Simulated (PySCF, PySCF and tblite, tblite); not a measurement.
# C8H8: conformers and averaged spectra

Aim: find the conformers of C8H8 (`C#CC/C=C(\C)C#C`), weigh them, and average their properties.

Programs: PySCF 2.14.0 with density-fitted response routines of our own, and tblite 0.8.0. All values are computed, except where a source is named. Atoms count from 0 throughout.

### 1 The starting structure

16 atoms, charge 0, multiplicity 1; geometry from: MMFF94s geometry.

Bonds of the start (Å): C0–C1 1.21, C0–H8 1.06, C1–C2 1.46, C2–C3 1.50, C2–H10 1.10, C2–H9 1.09, C3–C4 1.34, C3–H11 1.10, C4–C5 1.51, C4–C6 1.42, C5–H12 1.08, C5–H13 1.09, C5–H14 1.10, C6–C7 1.20, C7–H15 1.08.

### 2 GFN2-xTB relaxation, conformer 1

What the job is given:

```
{"job": {"xc": "GFN2-xTB", "basis": "xTB", "kind": "relax"}, "charge": 0, "multiplicity": 1}
C      3.334600     0.920900    -0.249700
C      2.452000     0.099900    -0.294800
C      1.406200    -0.923400    -0.330600
C      0.257100    -0.502600     0.543800
C     -0.956700    -0.057900     0.188800
C     -1.389200     0.191000    -1.241200
C     -1.901500     0.239100     1.209800
C     -2.692900     0.486800     2.081300
H      4.099100     1.658400    -0.213200
H      1.781500    -1.882500     0.025900
H      1.076900    -1.088500    -1.368900
H      0.457500    -0.634800     1.618700
H     -0.556700     0.190000    -1.936300
H     -2.099900    -0.571500    -1.557100
H     -1.868300     1.181400    -1.323300
H     -3.407400     0.702500     2.856300
```

Run with:

```console
$ OMP_NUM_THREADS=1 python ens_run.py task.json out
```

One launch serves the whole session.

Standard output:

```text
step      E/eV     max force
  0    -572.39850    0.955
  1    -572.41937    1.627
  2    -572.42753    1.328
  3    -572.44530    0.475
  4    -572.45064    0.725
  5    -572.45733    0.698
  6    -572.46095    0.166
  7    -572.46251    0.107
  8    -572.46339    0.154
  9    -572.46409    0.103
 10    -572.46448    0.056
 11    -572.46487    0.078
 12    -572.46538    0.118
 13    -572.46583    0.100
 14    -572.46613    0.053
 15    -572.46633    0.047
 16    -572.46654    0.065
 17    -572.46678    0.065
 18    -572.46702    0.041
 19    -572.46722    0.038
 20    -572.46722    0.038
 21    -572.46731    0.035
 22    -572.46740    0.185
 23    -572.46764    0.031
 24    -572.46769    0.024
 25    -572.46787    0.027
 26    -572.46802    0.054
 27    -572.46805    0.134
 28    -572.46818    0.027
 29    -572.46827    0.043
 30    -572.46841    0.061
 31    -572.46850    0.038
 32    -572.46859    0.027
 33    -572.46870    0.047
 34    -572.46886    0.080
 35    -572.46902    0.077
 36    -572.46915    0.042
 37    -572.46926    0.038
 38    -572.46937    0.064
 39    -572.46949    0.059
 40    -572.46957    0.026
 41    -572.46961    0.016
 42    -572.46963    0.017
 43    -572.46965    0.018
 44    -572.46966    0.010
 45    -572.46967    0.009
 46    -572.46968    0.012
 47    -572.46969    0.014
 48    -572.46971    0.011
 49    -572.46972    0.010
 50    -572.46974    0.012
 51    -572.46975    0.014
 52    -572.46977    0.011
 53    -572.46979    0.011
 54    -572.46982    0.015
 55    -572.46984    0.018
 56    -572.46988    0.019
 57    -572.46991    0.014
 58    -572.46994    0.012
 59    -572.46996    0.011
 60    -572.46998    0.010
 61    -572.47000    0.011
 62    -572.47002    0.013
 63    -572.47004    0.013
 64    -572.47007    0.016
 65    -572.47010    0.017
 66    -572.47014    0.017
 67    -572.47021    0.025
 68    -572.47032    0.042
 69    -572.47049    0.055
 70    -572.47067    0.045
 71    -572.47083    0.036
 72    -572.47097    0.043
 73    -572.47098    0.078
 74    -572.47123    0.061
 75    -572.47139    0.044
 76    -572.47166    0.031
 77    -572.47179    0.046
 78    -572.47203    0.070
 79    -572.47241    0.081
 80    -572.47271    0.048
 81    -572.47285    0.043
 82    -572.47303    0.082
 83    -572.47327    0.046
 84    -572.47361    0.027
 85    -572.47404    0.086
 86    -572.47411    0.185
 87    -572.47452    0.077
 88    -572.47481    0.147
 89    -572.47509    0.069
 90    -572.47522    0.038
 91    -572.47530    0.057
 92    -572.47541    0.044
 93    -572.47584    0.070
 94    -572.47606    0.059
 95    -572.47630    0.044
 96    -572.47659    0.050
 97    -572.47686    0.053
 98    -572.47732    0.061
 99    -572.47748    0.101
100    -572.47798    0.039
101    -572.47815    0.033
102    -572.47833    0.032
103    -572.47845    0.028
104    -572.47861    0.025
105    -572.47871    0.023
106    -572.47880    0.021
107    -572.47888    0.022
108    -572.47901    0.023
109    -572.47919    0.028
110    -572.47943    0.036
111    -572.47967    0.036
112    -572.47989    0.037
113    -572.48010    0.031
114    -572.48027    0.043
115    -572.48024    0.092
116    -572.48054    0.026
117    -572.48062    0.020
118    -572.48072    0.014
119    -572.48077    0.016
120    -572.48085    0.018
121    -572.48091    0.015
122    -572.48097    0.016
123    -572.48102    0.015
124    -572.48105    0.015
125    -572.48109    0.013
126    -572.48113    0.012
127    -572.48117    0.012
128    -572.48119    0.012
129    -572.48121    0.009
130    -572.48123    0.008
131    -572.48124    0.007
132    -572.48125    0.006
133    -572.48125    0.006
134    -572.48126    0.009
135    -572.48127    0.010
136    -572.48129    0.009
137    -572.48130    0.011
138    -572.48133    0.014
139    -572.48137    0.017
140    -572.48142    0.016
141    -572.48147    0.019
142    -572.48153    0.021
143    -572.48158    0.020
144    -572.48166    0.025
145    -572.48174    0.029
146    -572.48182    0.022
147    -572.48187    0.014
148    -572.48190    0.012
149    -572.48192    0.012
150    -572.48194    0.014
151    -572.48196    0.024
152    -572.48199    0.015
153    -572.48201    0.027
154    -572.48204    0.013
155    -572.48206    0.017
156    -572.48209    0.050
157    -572.48211    0.031
158    -572.48214    0.020
159    -572.48221    0.017
160    -572.48227    0.026
161    -572.48235    0.025
162    -572.48243    0.032
163    -572.48256    0.039
164    -572.48280    0.055
165    -572.48320    0.087
166    -572.48370    0.095
167    -572.48432    0.099
168    -572.48482    0.057
169    -572.48489    0.132
170    -572.48563    0.073
171    -572.48605    0.058
172    -572.48691    0.048
173    -572.48719    0.073
174    -572.48744    0.035
175    -572.48762    0.028
176    -572.48773    0.032
177    -572.48782    0.031
178    -572.48787    0.014
179    -572.48790    0.009
180    -572.48791    0.009
181    -572.48793    0.008
182    -572.48794    0.006
183    -572.48794    0.005
184    -572.48794    0.005
185    -572.48795    0.004
```

Relaxing gained 0.089 eV and moved the atoms by 0.51 Å on average (rms).

### 3 Shieldings, conformer 1: KT3/pcSseg-1 in dimethylsulfoxide

What the job is given:

```
{"job": {"xc": "KT3", "basis": "pcSseg-1", "solvent": "dimethylsulfoxide", "kind": "nmr", "pop": true}, "charge": 0, "multiplicity": 1}
C      2.877611     0.981963    -0.633919
C      2.199097     0.012246    -0.458276
C      1.344997    -1.139043    -0.221051
C      0.211785    -0.767782     0.694068
C     -0.849937    -0.058948     0.300830
C     -1.038995     0.436249    -1.105889
C     -1.878125     0.254602     1.221722
C     -2.768550     0.532581     1.978130
H      3.486384     1.820879    -0.794121
H      1.944349    -1.936970     0.224635
H      0.959680    -1.490100    -1.184328
H      0.295520    -1.077872     1.725901
H     -0.152455     0.975399    -1.436625
H     -1.199814    -0.402578    -1.784246
H     -1.900260     1.096720    -1.166298
H     -3.538885     0.771598     2.648943
```

Standard output:

```text
coarse grid: 13648 points
cycle   1  E = -314.5021449912  dE =  9.356e-01  |g| = 5.963e-01  |ddm| = 4.032e+00
cycle   2  E = -314.4848728362  dE =  1.727e-02  |g| = 6.419e-01  |ddm| = 1.382e+00
cycle   3  E = -314.6009305757  dE = -1.161e-01  |g| = 7.663e-02  |ddm| = 8.334e-01
cycle   4  E = -314.6015579943  dE = -6.274e-04  |g| = 5.984e-02  |ddm| = 1.052e-01
cycle   5  E = -314.6024739466  dE = -9.160e-04  |g| = 1.158e-02  |ddm| = 5.187e-02
cycle   6  E = -314.6025044815  dE = -3.053e-05  |g| = 3.737e-03  |ddm| = 1.219e-02
cycle   7  E = -314.6025071146  dE = -2.633e-06  |g| = 1.974e-03  |ddm| = 4.294e-03
final grid: 132640 points
cycle   8  E = -314.6013995960  dE = -2.087e-04  |g| = 8.350e-03  |ddm| = 1.668e-01
cycle   9  E = -314.6013476376  dE =  5.196e-05  |g| = 1.609e-02  |ddm| = 1.864e-02
cycle  10  E = -314.6014128917  dE = -6.525e-05  |g| = 4.017e-03  |ddm| = 1.471e-02
cycle  11  E = -314.6014169538  dE = -4.062e-06  |g| = 8.449e-04  |ddm| = 3.931e-03
cycle  12  E = -314.6014171144  dE = -1.606e-07  |g| = 4.182e-04  |ddm| = 1.128e-03
cycle  13  E = -314.6014171648  dE = -5.039e-08  |g| = 5.896e-05  |ddm| = 4.531e-04
cycle  14  E = -314.6014171654  dE = -6.062e-10  |g| = 3.353e-05  |ddm| = 7.874e-05
cycle  15  E = -314.6014171657  dE = -2.274e-10  |g| = 1.640e-05  |ddm| = 3.677e-05
converged SCF energy = -314.6014171657

GIAO shielding tensors (ppm)
atom      isotropic    diamagn.    paramagn.     s11        s22        s33       span
  0 C      121.748     252.656    -130.907     50.343     57.711    257.190    206.847
  1 C      108.903     262.639    -153.737     11.330     22.693    292.685    281.356
  2 C      163.322     250.648     -87.326    146.453    167.066    176.447     29.993
  3 C       51.586     253.207    -201.621    -56.112     63.931    146.939    203.051
  4 C       66.383     261.360    -194.977    -27.353     75.421    151.081    178.434
  5 C      165.006     247.371     -82.365    153.990    157.095    183.932     29.943
  6 C      100.593     247.605    -147.012     -1.845     12.636    290.988    292.833
  7 C      110.081     255.282    -145.202     59.925     63.262    207.055    147.130
  8 H       30.000      35.080      -5.080     24.512     24.816     40.672     16.160
  9 H       28.404      26.079       2.325     23.556     27.021     34.635     11.079
 10 H       28.337      29.094      -0.757     25.077     26.947     32.988      7.911
 11 H       25.199      32.616      -7.417     22.478     24.561     28.558      6.080
 12 H       29.205      30.674      -1.469     24.236     29.415     33.964      9.728
 13 H       29.520      28.615       0.906     25.939     27.583     35.039      9.101
 14 H       29.863      28.876       0.987     25.614     29.510     34.465      8.851
 15 H       28.611      35.162      -6.550     24.569     24.663     36.602     12.034
```

It took 28 s on 1 thread of Arm Neoverse V1, shared host; peak memory 0.8 GiB.

Key values: HOMO -5.83 eV, LUMO -1.73 eV; dipole 1.04 D.

The fields below are evaluated on a grid from the run's orbitals.

Frontier orbitals at KT3/pcSseg-1, with the share of their density that lies nearest to each atom:

| orbital | energy (eV) | lies on |
| --- | --- | --- |
| HOMO | -5.83 | C3, C7 about 26 % each; C4 18 %; C6 10 % |
| LUMO | -1.73 | C3 28 %; C4, C7 about 19 % each; C6 9 % |

ELF in a plane through or near 6 of the atoms.

Ten even steps from '0' (0.00) to '9' (1.00):
```
0000000000000000000000000000
0000000000000000000000000000
0000000000000000000000000000
0000000000000264000000000000
0000000002300899300000000000
0000000006810999400221000000
0000000004742898102442100000
0000000114658135136765200000
0000002458848247576875300000
0000013567955582385876300000
0000013566520152466775300000
0000013455300269712554200000
0000002343106852610122000000
0000000110049976995000000000
0000000000059968999000000000
0000000000015416998000000000
0000000000000001561000000000
0000000000000000000000000000
0000000000000000000000000000
0000000000000000000000000000
```
The map spans 13.8 Å across and 9.3 Å up, centred on the molecule. Atoms in the plane (x, y in Å): C3 (0.0, 1.0), C4 (0.9, 0.0), C5 (0.6, -1.4), H11 (0.3, 2.0), H12 (-0.3, -1.7), H14 (1.4, -2.0).

On the surface of density 0.002 e/bohr³ the electrostatic potential runs from -1.03 V near C6 to 1.41 V near H15.

### 4 Single-point energy, conformer 1: B3LYP/def2-SVP in dimethylsulfoxide

The job, as its differences from that of step 3:

```diff
@@ -1,2 +1,2 @@
-{"job": {"xc": "KT3", "basis": "pcSseg-1", "solvent": "dimethylsulfoxide", "kind": "nmr", "pop": true}, "charge": 0, "multiplicity": 1}
+{"job": {"xc": "B3LYP", "basis": "def2-SVP", "solvent": "dimethylsulfoxide", "kind": "sp"}, "charge": 0, "multiplicity": 1}
 C      2.877611     0.981963    -0.633919
```

Standard output:

```text
coarse grid: 13648 points
cycle   1  E = -309.1591699137  dE =  1.020e+00  |g| = 4.603e-01  |ddm| = 4.728e+00
cycle   2  E = -309.1740067730  dE = -1.484e-02  |g| = 3.976e-01  |ddm| = 1.054e+00
cycle   3  E = -309.2166809388  dE = -4.267e-02  |g| = 7.737e-02  |ddm| = 4.833e-01
cycle   4  E = -309.2176329551  dE = -9.520e-04  |g| = 4.930e-02  |ddm| = 1.045e-01
cycle   5  E = -309.2182517664  dE = -6.188e-04  |g| = 8.067e-03  |ddm| = 4.586e-02
cycle   6  E = -309.2182669851  dE = -1.522e-05  |g| = 1.880e-03  |ddm| = 9.446e-03
cycle   7  E = -309.2182679110  dE = -9.258e-07  |g| = 2.678e-04  |ddm| = 2.195e-03
final grid: 132640 points
cycle   8  E = -309.2859381606  dE = -4.240e-05  |g| = 4.560e-03  |ddm| = 4.413e-02
cycle   9  E = -309.2859375194  dE =  6.412e-07  |g| = 4.874e-03  |ddm| = 1.072e-02
cycle  10  E = -309.2859437761  dE = -6.257e-06  |g| = 1.129e-03  |ddm| = 5.817e-03
cycle  11  E = -309.2859441046  dE = -3.285e-07  |g| = 2.571e-04  |ddm| = 1.180e-03
cycle  12  E = -309.2859441196  dE = -1.502e-08  |g| = 8.661e-05  |ddm| = 3.056e-04
cycle  13  E = -309.2859441215  dE = -1.831e-09  |g| = 2.572e-05  |ddm| = 1.002e-04
cycle  14  E = -309.2859441216  dE = -1.509e-10  |g| = 9.282e-06  |ddm| = 3.204e-05
converged SCF energy = -309.2859441216
```

Run time: 8.9 s. Hardware: 1 thread of Arm Neoverse V1, shared host; peak memory 0.73 GiB.

Key values: HOMO -6.52 eV, LUMO -0.88 eV; dipole 1.05 D.

### 5 Couplings, conformer 1: B3LYP/6-31G*+pcJ-1

The job, as its differences from that of step 4:

```diff
@@ -1,2 +1,2 @@
-{"job": {"xc": "B3LYP", "basis": "def2-SVP", "solvent": "dimethylsulfoxide", "kind": "sp"}, "charge": 0, "multiplicity": 1}
+{"job": {"xc": "B3LYP", "basis": {"default": "6-31G*", "H": "pcJ-1"}, "nuclei": ["H", "F", "P", "Si", "B"], "kind": "j"}, "charge": 0, "multiplicity": 1}
 C      2.877611     0.981963    -0.633919
```

Standard output:

```text
coarse grid: 13648 points
cycle   1  E = -309.4938166242  dE =  1.105e+00  |g| = 5.190e-01  |ddm| = 4.407e+00
cycle   2  E = -309.5093265669  dE = -1.551e-02  |g| = 4.589e-01  |ddm| = 1.085e+00
cycle   3  E = -309.5658186192  dE = -5.649e-02  |g| = 1.047e-01  |ddm| = 5.520e-01
cycle   4  E = -309.5679083410  dE = -2.090e-03  |g| = 5.726e-02  |ddm| = 1.329e-01
cycle   5  E = -309.5687298578  dE = -8.215e-04  |g| = 1.021e-02  |ddm| = 5.507e-02
cycle   6  E = -309.5687516462  dE = -2.179e-05  |g| = 4.110e-03  |ddm| = 1.256e-02
cycle   7  E = -309.5687551051  dE = -3.459e-06  |g| = 1.924e-03  |ddm| = 4.874e-03
final grid: 132640 points
cycle   8  E = -309.5074973630  dE = -3.697e-05  |g| = 6.904e-03  |ddm| = 4.364e-02
cycle   9  E = -309.5074822402  dE =  1.512e-05  |g| = 1.054e-02  |ddm| = 1.471e-02
cycle  10  E = -309.5075073392  dE = -2.510e-05  |g| = 3.036e-03  |ddm| = 1.087e-02
cycle  11  E = -309.5075097650  dE = -2.426e-06  |g| = 3.387e-04  |ddm| = 2.951e-03
cycle  12  E = -309.5075097898  dE = -2.475e-08  |g| = 1.641e-04  |ddm| = 5.316e-04
cycle  13  E = -309.5075097957  dE = -5.951e-09  |g| = 8.268e-05  |ddm| = 2.165e-04
cycle  14  E = -309.5075097975  dE = -1.744e-09  |g| = 1.964e-05  |ddm| = 8.169e-05
cycle  15  E = -309.5075097976  dE = -7.719e-11  |g| = 8.734e-06  |ddm| = 2.339e-05
converged SCF energy = -309.5075097976

Indirect spin-spin couplings (Hz)
  i      j    bonds     total        FC       PSO       DSO        SD
  8 H    9 H    4     -4.412    -3.854     1.033    -1.591         -
  8 H   10 H    4     -4.500    -3.959     1.015    -1.556         -
  8 H   11 H    5     -0.345     0.044     0.640    -1.028         -
  8 H   13 H    7     -0.329    -0.048     0.505    -0.786         -
  8 H   14 H    7     -0.245    -0.024     0.414    -0.635         -
  8 H   15 H    8     -0.182     0.020     0.309    -0.511         -
  9 H   10 H    2    -16.888   -16.593     1.933    -2.229         -
  9 H   11 H    3      9.572     9.334     0.043     0.195         -
  9 H   13 H    5      0.823     1.074     0.671    -0.922         -
  9 H   14 H    5     -0.227     0.233     1.095    -1.555         -
  9 H   15 H    6     -0.473    -0.206     0.515    -0.783         -
 10 H   11 H    3      7.342     8.064     1.660    -2.383         -
 10 H   12 H    5      3.197     2.811    -0.733     1.120         -
 10 H   13 H    5      2.442     1.781    -1.457     2.118         -
 10 H   15 H    6     -1.426    -1.109     0.537    -0.855         -
 11 H   12 H    4     -3.581    -2.987     1.056    -1.650         -
 11 H   13 H    4     -4.617    -4.037     1.069    -1.649         -
 11 H   14 H    4      0.398     0.982     1.220    -1.805         -
 11 H   15 H    5      0.842     1.260     0.306    -0.723         -
 12 H   13 H    2    -18.818   -18.512     2.024    -2.331         -
 12 H   14 H    2    -13.996   -13.550     2.044    -2.490         -
 12 H   15 H    5      0.233     0.650     0.746    -1.162         -
 13 H   14 H    2    -15.499   -15.085     2.097    -2.511         -
 13 H   15 H    5      0.644     1.047     0.697    -1.101         -
 14 H   15 H    5     -0.243     0.078     0.324    -0.645         -
```

Run time: 26 s. Hardware: 1 thread of Arm Neoverse V1, shared host; peak memory 0.9 GiB.

Key values: HOMO -6.22 eV, LUMO -0.61 eV; dipole 0.58 D.

### 6 Excited states, conformer 1: CAM-B3LYP/def2-SVPD in dimethylsulfoxide

The job, as its differences from that of step 5:

```diff
@@ -1,2 +1,2 @@
-{"job": {"xc": "B3LYP", "basis": {"default": "6-31G*", "H": "pcJ-1"}, "nuclei": ["H", "F", "P", "Si", "B"], "kind": "j"}, "charge": 0, "multiplicity": 1}
+{"job": {"xc": "CAM-B3LYP", "basis": "def2-SVPD", "nstates": 6, "ntriplets": 0, "solvent": "dimethylsulfoxide", "kind": "uv"}, "charge": 0, "multiplicity": 1}
 C      2.877611     0.981963    -0.633919
```

Standard output:

```text
coarse grid: 13648 points
cycle   1  E = -309.0014397200  dE =  1.258e+00  |g| = 3.686e-01  |ddm| = 1.805e+01
cycle   2  E = -309.0267651074  dE = -2.533e-02  |g| = 2.352e-01  |ddm| = 2.631e+00
cycle   3  E = -309.0397581148  dE = -1.299e-02  |g| = 7.082e-02  |ddm| = 9.155e-01
cycle   4  E = -309.0407316428  dE = -9.735e-04  |g| = 3.720e-02  |ddm| = 2.174e-01
cycle   5  E = -309.0410787400  dE = -3.471e-04  |g| = 4.681e-03  |ddm| = 1.682e-01
cycle   6  E = -309.0410841627  dE = -5.423e-06  |g| = 1.279e-03  |ddm| = 2.216e-02
final grid: 132640 points
cycle   7  E = -309.1107858692  dE = -3.907e-05  |g| = 2.595e-03  |ddm| = 1.695e-01
cycle   8  E = -309.1107866167  dE = -7.475e-07  |g| = 2.119e-03  |ddm| = 1.880e-02
cycle   9  E = -309.1107877038  dE = -1.087e-06  |g| = 4.494e-04  |ddm| = 6.099e-03
cycle  10  E = -309.1107877432  dE = -3.942e-08  |g| = 2.070e-04  |ddm| = 1.494e-03
cycle  11  E = -309.1107877537  dE = -1.041e-08  |g| = 4.112e-05  |ddm| = 5.075e-04
cycle  12  E = -309.1107877541  dE = -4.534e-10  |g| = 8.239e-06  |ddm| = 1.693e-04
converged SCF energy = -309.1107877541

Static polarisability (au): isotropic 125.240, principal 100.149 111.873 163.699

Singlet excitations
state   eV       nm        f      main configurations
  1   5.4469    227.6   0.47495   H->L 0.92
  2   5.7267    216.5   0.00209   H-3->L 0.65, H-2->L 0.26
  3   6.3048    196.7   0.00053   H->L+5 0.33, H->L+2 0.21, H->L+7 0.12
  4   6.5215    190.1   0.00045   H-1->L 0.52, H-1->L+4 0.10, H-1->L+7 0.09
  5   6.5729    188.6   0.00532   H->L+1 0.76, H->L+2 0.12
  6   6.6809    185.6   0.01204   H-2->L 0.43, H-3->L 0.18
```

It took 49 s on 1 thread of Arm Neoverse V1, shared host; peak memory 1.1 GiB.

Key values: HOMO -8.10 eV, LUMO 0.23 eV; dipole 1.07 D; S1 5.45 eV.

(Part 1 of 2 ends here.)
